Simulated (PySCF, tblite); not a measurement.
# GeH₃F: metal-cation adducts, NMR shifts

Aim: compute the metal-cation adducts, NMR shifts of GeH₃F (`[F][GeH3]`).

Programs: tblite 0.8.0 and PySCF 2.14.0, with routines of our own; each step states its level. All values are computed. Atoms count from 0.

## 1. The starting structure

5 atoms, charge 0, multiplicity 1; geometry from: start built from the parent or by distance geometry.

## 2. Optimising the geometry with GFN2-xTB

What the job is given:

```
{"job": {"kind": "relax", "xc": "GFN2-xTB", "basis": "xTB"}, "charge": 0, "multiplicity": 1}
F      1.684300    -0.396700     0.149600
Ge    -0.039100     0.023900    -0.050200
H     -0.177000     1.377900    -0.723600
H     -0.667500     0.122100     1.370000
H     -0.783400    -1.121600    -0.780200
```

Launch:

```console
$ OMP_NUM_THREADS=1 python redox_run.py task.json out
```

The driver reads the jobs from task.json and runs them one after another.

Output:

```text
step      E/eV     max force
  0    -223.60027    0.824
  1    -223.63242    0.768
  2    -223.70455    0.844
  3    -223.71921    0.452
  4    -223.73335    0.213
  5    -223.73868    0.314
  6    -223.74443    0.291
  7    -223.74852    0.135
  8    -223.74945    0.047
  9    -223.74956    0.013
 10    -223.74957    0.011
 11    -223.74958    0.011
 12    -223.74960    0.013
 13    -223.74962    0.017
 14    -223.74963    0.012
 15    -223.74964    0.004
```

Along the way:

```tsv
step	energy from step 0 (eV)	largest force (eV/Å)
0	0.0000	0.8241
1	-0.0322	0.7679
2	-0.1043	0.8438
3	-0.1189	0.4516
4	-0.1331	0.2133
5	-0.1384	0.3144
6	-0.1442	0.2915
7	-0.1483	0.1348
8	-0.1492	0.0471
9	-0.1493	0.0132
10	-0.1493	0.0114
11	-0.1493	0.0110
12	-0.1493	0.0127
13	-0.1493	0.0173
14	-0.1494	0.0122
15	-0.1494	0.0045
```

Distances of close pairs at the start and the end, largest changes first:

```tsv
bond	before (Å)	after (Å)	change (Å)
Ge1–H3	1.556	1.493	-0.063
Ge1–H4	1.549	1.493	-0.056
F0–Ge1	1.785	1.735	-0.051
Ge1–H2	1.518	1.493	-0.025
```

The final coordinates are the input of the step that follows.

## 3. Infrared spectrum with GFN2-xTB

What the job is given:

```
{"job": {"kind": "ir", "xc": "GFN2-xTB", "basis": "xTB"}, "charge": 0, "multiplicity": 1}
F      1.549388    -0.369316     0.129675
Ge    -0.131228     0.033587    -0.018942
H     -0.112323     1.339018    -0.743652
H     -0.595377     0.110636     1.398288
H     -0.693216    -1.108219    -0.799740
```

Output:

```text
mode    cm-1     km/mol
  1     498.6    149.53
  2     560.1     80.10
  3     560.3     80.37
  4     729.2    138.29
  5     783.3    195.50
  6     783.8    195.71
  7    1980.5     29.12
  8    2069.8    469.36
  9    2070.7    469.44
ZPE 60.030  H(298)-E 72.207  G(298)-E -3.993 kJ/mol  S 255.58 J/(mol K)
```

The strongest bands and the atoms that carry them (share of the mass-weighted mode):

```tsv
cm⁻¹	km/mol	atoms
499	149.5	F0 78 %, Ge1 22 %
560	80.1	H4 52 %, H2 33 %
560	80.4	H3 55 %, H2 28 %
729	138.3	H3 32 %, H2 32 %, H4 32 %
783	195.5	H2 57 %, H4 34 %
784	195.7	H3 58 %, H4 31 %
2070	469.4	H3 56 %, H2 41 %
2071	469.4	H4 65 %, H2 24 %
```

## 4. Relaxing the molecule at PBE0-D3(BJ)/def2-SVP

What the job is given:

```
{"job": {"xc": "PBE0", "basis": "def2-SVP", "d3": "d3bj", "grid": 1, "kind": "geom"}, "charge": 0, "multiplicity": 1}
F      1.549388    -0.369316     0.129675
Ge    -0.131228     0.033587    -0.018942
H     -0.112323     1.339018    -0.743652
H     -0.595377     0.110636     1.398288
H     -0.693216    -1.108219    -0.799740
```

Output:

```text
step   0  E = -2177.96133203  max force = 0.014713
step   1  E = -2177.96402135  max force = 0.008125
step   2  E = -2177.96437767  max force = 0.005029
step   3  E = -2177.96440066  max force = 0.002703
step   4  E = -2177.96441481  max force = 0.000139
optimisation converged
```

Run time: 5.1 s. Hardware: 1 thread of Arm Neoverse V1, shared host.

Along the way:

```tsv
step	energy from step 0 (eV)	largest force component (eV/Å)
0	0.0000	0.7566
1	-0.0732	0.4178
2	-0.0829	0.2586
3	-0.0835	0.1390
4	-0.0839	0.0071
```

Close pairs (by a distance rule), those that changed most:

```tsv
bond	before (Å)	after (Å)	change (Å)
Ge1–H4	1.493	1.536	+0.043
Ge1–H2	1.493	1.536	+0.042
Ge1–H3	1.493	1.536	+0.042
F0–Ge1	1.735	1.744	+0.009
```

The end geometry stands in the next job.

```tsv
at the end point	value
point group (found at 0.08 Å tolerance)	C3v
rotational constants (GHz, main isotopes)	77.198, 9.889, 9.889
dipole moment (D)	2.11
```

## 5. Harmonic vibrations (GeH₃F): PBE0-D3(BJ)/def2-SVP

What the job is given:

```
{"job": {"xc": "PBE0", "basis": "def2-SVP", "d3": "d3bj", "grid": 2, "kind": "hessian"}, "charge": 0, "multiplicity": 1}
F      1.615983    -0.375834     0.116612
Ge    -0.077400     0.021478    -0.011967
H     -0.157253     1.366508    -0.748767
H     -0.618771     0.113409     1.422150
H     -0.735893    -1.115257    -0.807227
```

Output:

```text
coarse grid: 20136 points
cycle   1  E = -2177.8915344133  dE = -6.650e-01  |g| = 6.761e-01  |ddm| = 1.981e+00
cycle   2  E = -2177.7410093062  dE =  1.505e-01  |g| = 1.176e+00  |ddm| = 1.408e+00
cycle   3  E = -2177.9634196017  dE = -2.224e-01  |g| = 8.641e-02  |ddm| = 9.544e-01
cycle   4  E = -2177.9643277263  dE = -9.081e-04  |g| = 2.822e-02  |ddm| = 7.155e-02
cycle   5  E = -2177.9644140530  dE = -8.633e-05  |g| = 1.808e-03  |ddm| = 1.497e-02
cycle   6  E = -2177.9644147880  dE = -7.350e-07  |g| = 2.461e-04  |ddm| = 2.189e-03
final grid: 40760 points
cycle   7  E = -2177.9643576507  dE = -2.279e-08  |g| = 1.848e-04  |ddm| = 5.839e-04
cycle   8  E = -2177.9643576498  dE =  9.654e-10  |g| = 2.277e-04  |ddm| = 3.601e-04
cycle   9  E = -2177.9643576575  dE = -7.727e-09  |g| = 3.337e-05  |ddm| = 1.749e-04
cycle  10  E = -2177.9643576577  dE = -2.115e-10  |g| = 9.886e-06  |ddm| = 3.533e-05
cycle  11  E = -2177.9643576577  dE = -6.821e-12  |g| = 4.867e-07  |ddm| = 5.855e-06
converged SCF energy = -2177.9643576577

mode    cm-1
  1     648.6
  2     649.1
  3     714.9
  4     867.3
  5     867.5
  6     895.4
  7    2180.8
  8    2188.8
  9    2188.9
ZPE 66.998  H(298)-E 78.370  G(298)-E 3.252 kJ/mol  S 251.95 J/(mol K)
```

It took 16 s on 1 thread of Arm Neoverse V1, shared host; peak memory 0.83 GiB.

Zero-point energy 67.00 kJ/mol (xTB gave 60.03).

## 6. Single point (GeH₃F): wB97X-D3(BJ)/def2-TZVP

Geometry: PBE0-D3(BJ)/def2-SVP.

What the job is given:

```
{"job": {"kind": "sp", "xc": "wB97X", "basis": "def2-TZVP", "d3": "d3bj", "grid": 2}, "charge": 0, "multiplicity": 1}
F      1.615983    -0.375834     0.116612
Ge    -0.077400     0.021478    -0.011967
H     -0.157253     1.366508    -0.748767
H     -0.618771     0.113409     1.422150
H     -0.735893    -1.115257    -0.807227
```

Output:

```text
coarse grid: 20136 points
cycle   1  E = -2178.5927154648  dE = -7.477e-01  |g| = 8.438e-01  |ddm| = 1.566e+00
cycle   2  E = -2178.5637376710  dE =  2.898e-02  |g| = 1.040e+00  |ddm| = 7.529e-01
cycle   3  E = -2178.6810908917  dE = -1.174e-01  |g| = 6.144e-02  |ddm| = 3.883e-01
cycle   4  E = -2178.6814557730  dE = -3.649e-04  |g| = 3.096e-02  |ddm| = 3.719e-02
cycle   5  E = -2178.6815731852  dE = -1.174e-04  |g| = 3.362e-03  |ddm| = 1.585e-02
cycle   6  E = -2178.6815762207  dE = -3.036e-06  |g| = 6.051e-04  |ddm| = 4.007e-03
final grid: 40760 points
cycle   7  E = -2178.6815933848  dE = -1.210e-07  |g| = 5.253e-04  |ddm| = 8.639e-04
cycle   8  E = -2178.6815933778  dE =  7.045e-09  |g| = 6.073e-04  |ddm| = 4.567e-04
cycle   9  E = -2178.6815934258  dE = -4.809e-08  |g| = 2.818e-05  |ddm| = 2.258e-04
cycle  10  E = -2178.6815934261  dE = -2.810e-10  |g| = 2.017e-05  |ddm| = 4.088e-05
converged SCF energy = -2178.6815934261
```

Run time: 1.7 s. Hardware: 1 thread of Arm Neoverse V1, shared host.

## 7. Optimising the geometry with GFN2-xTB

This step treats AgFGeH3+, `[F][GeH3].[Ag+]`.

What the job is given:

```
{"job": {"kind": "relax", "xc": "GFN2-xTB", "basis": "xTB"}, "charge": 1, "multiplicity": 1}
F      1.632200    -0.382000     0.111300
Ge    -0.088100     0.030100    -0.035000
H     -0.139800     1.358900    -0.745600
H     -0.621300     0.128000     1.401500
H     -0.739100    -1.119100    -0.795900
Ag     3.676400    -0.623000     0.492300
```

Output:

```text
step      E/eV     max force
  0    -317.27755    2.477
  1    -317.37478    1.833
  2    -317.52653    0.471
  3    -317.54839    0.448
  4    -317.56313    0.252
  5    -317.56820    0.170
  6    -317.57087    0.098
  7    -317.57135    0.055
  8    -317.57146    0.051
  9    -317.57164    0.046
 10    -317.57192    0.076
 11    -317.57231    0.092
 12    -317.57263    0.062
 13    -317.57281    0.048
 14    -317.57293    0.039
 15    -317.57306    0.044
 16    -317.57319    0.042
 17    -317.57330    0.032
 18    -317.57338    0.032
 19    -317.57352    0.049
 20    -317.57378    0.087
 21    -317.57421    0.110
 22    -317.57465    0.081
 23    -317.57487    0.035
 24    -317.57496    0.028
 25    -317.57502    0.041
 26    -317.57516    0.062
 27    -317.57534    0.065
 28    -317.57550    0.039
 29    -317.57556    0.013
 30    -317.57557    0.007
```

Step by step:

```tsv
step	energy from step 0 (eV)	largest force (eV/Å)
0	0.0000	2.4770
1	-0.0972	1.8331
2	-0.2490	0.4711
3	-0.2708	0.4484
4	-0.2856	0.2520
5	-0.2906	0.1704
6	-0.2933	0.0978
7	-0.2938	0.0551
8	-0.2939	0.0509
9	-0.2941	0.0457
10	-0.2944	0.0761
11	-0.2948	0.0919
12	-0.2951	0.0616
13	-0.2953	0.0481
14	-0.2954	0.0390
15	-0.2955	0.0436
16	-0.2956	0.0417
17	-0.2957	0.0323
18	-0.2958	0.0320
19	-0.2960	0.0492
20	-0.2962	0.0873
21	-0.2967	0.1104
22	-0.2971	0.0809
23	-0.2973	0.0346
24	-0.2974	0.0276
25	-0.2975	0.0407
26	-0.2976	0.0622
27	-0.2978	0.0655
28	-0.2979	0.0391
29	-0.2980	0.0128
30	-0.2980	0.0075
```

Distances of close pairs at the start and the end, largest changes first:

```tsv
bond	before (Å)	after (Å)	change (Å)
F0–Ge1	1.775	1.964	+0.189
F0–Ag5	2.093	2.226	+0.133
Ge1–H3	1.535	1.497	-0.039
Ge1–H4	1.524	1.497	-0.028
Ge1–H2	1.508	1.496	-0.011
```

The end geometry stands in the next job.

## 8. Vibrational analysis with GFN2-xTB

What the job is given:

```
{"job": {"kind": "ir", "xc": "GFN2-xTB", "basis": "xTB"}, "charge": 1, "multiplicity": 1}
F      1.621750    -0.297625     0.187540
Ge    -0.293088     0.075406    -0.035308
H     -0.136085     1.366105    -0.776125
H     -0.636693     0.124457     1.420612
H     -0.628396    -1.158151    -0.813837
Ag     3.792781    -0.717218     0.445813
```

Output:

```text
mode    cm-1     km/mol
  1      67.2     13.06
  2      68.0     13.15
  3     132.4      1.09
  4     351.4    233.93
  5     482.1     42.19
  6     482.7     42.36
  7     678.4     42.16
  8     744.4    162.75
  9     746.3    163.43
 10    1959.0      0.52
 11    2072.5    303.79
 12    2073.7    304.69
ZPE 58.965  H(298)-E 77.862  G(298)-E -21.312 kJ/mol  S 332.63 J/(mol K)
```

The strongest bands and the atoms that carry them (share of the mass-weighted mode):

```tsv
cm⁻¹	km/mol	atoms
351	233.9	F0 87 %
482	42.2	H4 57 %, H2 32 %
483	42.4	H3 58 %, H2 30 %
678	42.2	H2 32 %, H3 32 %, H4 32 %
744	162.8	H3 50 %, H4 47 %
746	163.4	H2 64 %, H4 19 %, H3 15 %
2072	303.8	H4 52 %, H3 46 %
2074	304.7	H2 66 %, H3 19 %, H4 13 %
```

## 9. Geometry optimisation at PBE0-D3(BJ)/def2-SVP

This step treats AgFGeH₃+, `[F][GeH3].[Ag+]`.

The job, as its differences from that of step 8:

```diff
@@ -1,2 +1,2 @@
-{"job": {"kind": "ir", "xc": "GFN2-xTB", "basis": "xTB"}, "charge": 1, "multiplicity": 1}
+{"job": {"xc": "PBE0", "basis": "def2-SVP", "d3": "d3bj", "grid": 1, "kind": "geom"}, "charge": 1, "multiplicity": 1}
 F      1.621750    -0.297625     0.187540
```

Output:

```text
step   0  E = -2324.66035017  max force = 0.045517
step   1  E = -2324.66407644  max force = 0.038362
step   2  E = -2324.66549043  max force = 0.012645
step   3  E = -2324.66684516  max force = 0.008966
step   4  E = -2324.66727387  max force = 0.002579
step   5  E = -2324.66731198  max force = 0.000555
step   6  E = -2324.66731304  max force = 0.000117
optimisation converged
```

It took 23 s on 1 thread of Arm Neoverse V1, shared host.

Relaxation path:

```tsv
step	energy from step 0 (eV)	largest force component (eV/Å)
0	0.0000	2.3406
1	-0.1014	1.9727
2	-0.1399	0.6502
3	-0.1767	0.4611
4	-0.1884	0.1326
5	-0.1894	0.0285
6	-0.1895	0.0060
```

Distances of close pairs at the start and the end, largest changes first:

```tsv
bond	before (Å)	after (Å)	change (Å)
F0–Ge1	1.964	1.838	-0.125
F0–Ag5	2.226	2.176	-0.050
Ge1–H2	1.496	1.526	+0.030
Ge1–H3	1.497	1.526	+0.029
Ge1–H4	1.497	1.526	+0.029
```

The next job starts from the end point, and lists it.

```tsv
at the end point	value
rotational constants (GHz, main isotopes)	74.042, 0.690, 0.690
```

## 10. Harmonic vibrations (AgFGeH₃+): PBE0-D3(BJ)/def2-SVP

What the job is given:

```
{"job": {"xc": "PBE0", "basis": "def2-SVP", "d3": "d3bj", "grid": 2, "kind": "hessian"}, "charge": 1, "multiplicity": 1}
F      1.602731    -0.351014     0.190746
Ge    -0.177696     0.052995    -0.025242
H     -0.108744     1.378636    -0.778818
H     -0.658037     0.136786     1.420821
H     -0.675287    -1.145635    -0.827213
Ag     3.738823    -0.678069     0.449298
```

Output:

```text
coarse grid: 28344 points
cycle   1  E = -2322.5402157199  dE = -1.081e+01  |g| = 1.948e+00  |ddm| = 5.195e+00
cycle   2  E = -2281.7214240145  dE =  4.082e+01  |g| = 7.016e+00  |ddm| = 1.538e+01
cycle   3  E = -2324.5839942558  dE = -4.286e+01  |g| = 6.230e-01  |ddm| = 1.416e+01
cycle   4  E = -2324.5875267255  dE = -3.532e-03  |g| = 6.714e-01  |ddm| = 9.286e-01
cycle   5  E = -2324.6660240048  dE = -7.850e-02  |g| = 6.298e-02  |ddm| = 4.283e-01
cycle   6  E = -2324.6670459584  dE = -1.022e-03  |g| = 3.022e-02  |ddm| = 7.328e-02
cycle   7  E = -2324.6672940957  dE = -2.481e-04  |g| = 8.363e-03  |ddm| = 3.186e-02
cycle   8  E = -2324.6673114735  dE = -1.738e-05  |g| = 3.385e-03  |ddm| = 1.145e-02
cycle   9  E = -2324.6673130072  dE = -1.534e-06  |g| = 3.570e-04  |ddm| = 2.326e-03
final grid: 55200 points
cycle  10  E = -2324.6672747276  dE = -4.455e-08  |g| = 2.559e-04  |ddm| = 6.323e-04
cycle  11  E = -2324.6672747280  dE = -3.861e-10  |g| = 2.754e-04  |ddm| = 4.229e-04
cycle  12  E = -2324.6672747399  dE = -1.190e-08  |g| = 4.757e-05  |ddm| = 2.023e-04
cycle  13  E = -2324.6672747402  dE = -3.342e-10  |g| = 1.171e-05  |ddm| = 3.581e-05
cycle  14  E = -2324.6672747402  dE = -2.319e-11  |g| = 1.458e-06  |ddm| = 7.882e-06
converged SCF energy = -2324.6672747402

mode    cm-1
  1      44.0
  2      44.8
  3     176.5
  4     590.8
  5     614.6
  6     615.5
  7     857.6
  8     858.8
  9     876.4
 10    2219.3
 11    2248.5
 12    2251.0
ZPE 68.174  H(298)-E 85.826  G(298)-E -14.035 kJ/mol  S 334.93 J/(mol K)
```

Run time: 64 s. Hardware: 1 thread of Arm Neoverse V1, shared host; peak memory 1.2 GiB.

Zero-point energy 68.17 kJ/mol (xTB gave 58.97).

## 11. Single point (AgFGeH3+): wB97X-D3(BJ)/def2-TZVP

Geometry: PBE0-D3(BJ)/def2-SVP.

What the job is given:

```
{"job": {"kind": "sp", "xc": "wB97X", "basis": "def2-TZVP", "d3": "d3bj", "grid": 2}, "charge": 1, "multiplicity": 1}
F      1.602731    -0.351014     0.190746
Ge    -0.177696     0.052995    -0.025242
H     -0.108744     1.378636    -0.778818
H     -0.658037     0.136786     1.420821
H     -0.675287    -1.145635    -0.827213
Ag     3.738823    -0.678069     0.449298
```

Output:

```text
coarse grid: 28344 points
cycle   1  E = -2322.7707762975  dE = -8.844e+00  |g| = 3.276e+00  |ddm| = 5.900e+00
cycle   2  E = -2283.0558397304  dE =  3.971e+01  |g| = 7.493e+00  |ddm| = 1.148e+01
cycle   3  E = -2323.6482018024  dE = -4.059e+01  |g| = 1.863e+00  |ddm| = 1.119e+01
cycle   4  E = -2325.3457026773  dE = -1.698e+00  |g| = 8.199e-01  |ddm| = 4.513e+00
cycle   5  E = -2325.4449654958  dE = -9.926e-02  |g| = 2.884e-01  |ddm| = 4.643e-01
cycle   6  E = -2325.4620819604  dE = -1.712e-02  |g| = 1.583e-01  |ddm| = 1.869e-01
cycle   7  E = -2325.4665443562  dE = -4.462e-03  |g| = 6.080e-02  |ddm| = 8.405e-02
cycle   8  E = -2325.4678028318  dE = -1.258e-03  |g| = 1.622e-02  |ddm| = 6.489e-02
cycle   9  E = -2325.4678761579  dE = -7.333e-05  |g| = 5.444e-03  |ddm| = 1.535e-02
cycle  10  E = -2325.4678839994  dE = -7.842e-06  |g| = 1.728e-03  |ddm| = 5.618e-03
final grid: 55200 points
cycle  11  E = -2325.4678472998  dE = -5.885e-07  |g| = 1.479e-03  |ddm| = 1.781e-03
cycle  12  E = -2325.4678473649  dE = -6.505e-08  |g| = 1.432e-03  |ddm| = 1.214e-03
cycle  13  E = -2325.4678475525  dE = -1.877e-07  |g| = 7.494e-05  |ddm| = 5.775e-04
cycle  14  E = -2325.4678475558  dE = -3.259e-09  |g| = 3.400e-05  |ddm| = 1.107e-04
converged SCF energy = -2325.4678475558
```

It took 4.8 s on 1 thread of Arm Neoverse V1, shared host; peak memory 0.54 GiB.

## 12. Optimising the geometry with GFN2-xTB

This step treats AlFGeH3+, `[F][GeH3].[Al+]`.

What the job is given:

```
{"job": {"kind": "relax", "xc": "GFN2-xTB", "basis": "xTB"}, "charge": 1, "multiplicity": 1}
F      1.632200    -0.382000     0.111300
Ge    -0.088100     0.030100    -0.035000
H     -0.139800     1.358900    -0.745600
H     -0.621300     0.128000     1.401500
H     -0.739100    -1.119100    -0.795900
Al     3.430300    -0.593900     0.446600
```

Output:

```text
step      E/eV     max force
  0    -239.79870    3.221
  1    -240.00226    2.262
  2    -240.22068    0.881
  3    -240.25971    0.603
  4    -240.29639    0.446
  5    -240.30780    0.218
  6    -240.31038    0.091
  7    -240.31132    0.075
  8    -240.31162    0.080
  9    -240.31202    0.069
 10    -240.31232    0.053
 11    -240.31263    0.059
 12    -240.31310    0.082
 13    -240.31390    0.099
 14    -240.31472    0.075
 15    -240.31508    0.039
 16    -240.31520    0.030
 17    -240.31528    0.028
 18    -240.31538    0.035
 19    -240.31561    0.050
 20    -240.31596    0.053
 21    -240.31627    0.040
 22    -240.31642    0.027
 23    -240.31648    0.025
 24    -240.31653    0.024
 25    -240.31663    0.032
 26    -240.31677    0.034
 27    -240.31690    0.025
 28    -240.31696    0.011
 29    -240.31696    0.005
```

Relaxation path:

```tsv
step	energy from step 0 (eV)	largest force (eV/Å)
0	0.0000	3.2210
1	-0.2036	2.2622
2	-0.4220	0.8813
3	-0.4610	0.6030
4	-0.4977	0.4457
5	-0.5091	0.2177
6	-0.5117	0.0908
7	-0.5126	0.0750
8	-0.5129	0.0804
9	-0.5133	0.0690
10	-0.5136	0.0531
11	-0.5139	0.0586
12	-0.5144	0.0822
13	-0.5152	0.0993
14	-0.5160	0.0749
15	-0.5164	0.0391
16	-0.5165	0.0303
17	-0.5166	0.0283
18	-0.5167	0.0348
19	-0.5169	0.0499
20	-0.5173	0.0527
21	-0.5176	0.0398
22	-0.5177	0.0274
23	-0.5178	0.0253
24	-0.5178	0.0241
25	-0.5179	0.0320
26	-0.5181	0.0345
27	-0.5182	0.0253
28	-0.5183	0.0112
29	-0.5183	0.0050
```

Distances of close pairs at the start and the end, largest changes first:

```tsv
bond	before (Å)	after (Å)	change (Å)
F0–Ge1	1.775	2.176	+0.401
F0–Al5	1.841	1.736	-0.105
Ge1–H3	1.535	1.507	-0.028
Ge1–H4	1.524	1.507	-0.017
Ge1–H2	1.508	1.507	-0.001
```

The next job starts from the end point, and lists it.

## 13. Vibrational analysis with GFN2-xTB

What the job is given:

```
{"job": {"kind": "ir", "xc": "GFN2-xTB", "basis": "xTB"}, "charge": 1, "multiplicity": 1}
F      1.763501    -0.335088     0.195676
Ge    -0.357316     0.092013    -0.040294
H     -0.124257     1.383370    -0.781045
H     -0.626819     0.125035     1.441990
H     -0.636544    -1.167724    -0.818647
Al     3.455601    -0.675467     0.385341
```

Output:

```text
mode    cm-1     km/mol
  1      94.4      5.04
  2      94.5      5.04
  3     171.0     19.64
  4     401.0     20.37
  5     401.6     20.27
  6     549.6    182.47
  7     644.7     32.41
  8     728.1    143.09
  9     728.9    143.22
 10    1884.4      7.45
 11    2018.3    222.81
 12    2018.6    223.17
ZPE 58.228  H(298)-E 76.669  G(298)-E -17.429 kJ/mol  S 315.61 J/(mol K)
```

Hardware: 1 thread of Arm Neoverse V1, shared host.

Which atoms move in the most intense modes:

```tsv
cm⁻¹	km/mol	atoms
401	20.4	H4 62 %, H2 24 %
402	20.3	H3 54 %, H2 39 %
550	182.5	F0 59 %, Al5 39 %
645	32.4	H2 32 %, H3 32 %, H4 32 %
728	143.1	H3 62 %, H4 29 %
729	143.2	H2 59 %, H4 36 %
2018	222.8	H3 60 %, H4 35 %
2019	223.2	H2 62 %, H4 30 %
```

## 14. Optimising the geometry at PBE0-D3(BJ)/def2-SVP

This step treats AlFGeH₃+, `[F][GeH3].[Al+]`.

The job, as its differences from that of step 13:

```diff
@@ -1,2 +1,2 @@
-{"job": {"kind": "ir", "xc": "GFN2-xTB", "basis": "xTB"}, "charge": 1, "multiplicity": 1}
+{"job": {"xc": "PBE0", "basis": "def2-SVP", "d3": "d3bj", "grid": 1, "kind": "geom"}, "charge": 1, "multiplicity": 1}
 F      1.763501    -0.335088     0.195676
```

Output:

```text
step   0  E = -2419.96021802  max force = 0.044510
step   1  E = -2419.96971591  max force = 0.013733
step   2  E = -2419.96728306  max force = 0.015770
step   3  E = -2419.97048366  max force = 0.013043
step   4  E = -2419.96914412  max force = 0.014612
step   5  E = -2419.97128027  max force = 0.005128
step   6  E = -2419.97152833  max force = 0.001286
step   7  E = -2419.97155646  max force = 0.000722
step   8  E = -2419.97158156  max force = 0.000408
step   9  E = -2419.97158238  max force = 0.000069
optimisation converged
```

Wall time 18 s (1 thread of Arm Neoverse V1, shared host).

Relaxation path: (the energy doesn't fall at every step)

```tsv
step	energy from step 0 (eV)	largest force component (eV/Å)
0	0.0000	2.2888
1	-0.2585	0.7062
2	-0.1922	0.8109
3	-0.2793	0.6707
4	-0.2429	0.7514
5	-0.3010	0.2637
6	-0.3078	0.0661
7	-0.3085	0.0371
8	-0.3092	0.0210
9	-0.3092	0.0035
```

Distances of close pairs at the start and the end, largest changes first:

```tsv
bond	before (Å)	after (Å)	change (Å)
F0–Ge1	2.176	1.915	-0.261
F0–Al5	1.736	1.882	+0.145
Ge1–H3	1.507	1.523	+0.016
Ge1–H2	1.507	1.523	+0.016
Ge1–H4	1.507	1.523	+0.016
```

The final coordinates are the input of the step that follows.

```tsv
at the end point	value
point group (found at 0.08 Å tolerance)	C3v
rotational constants (GHz, main isotopes)	74.081, 1.645, 1.645
```

(Part 1 of 4 ends here.)
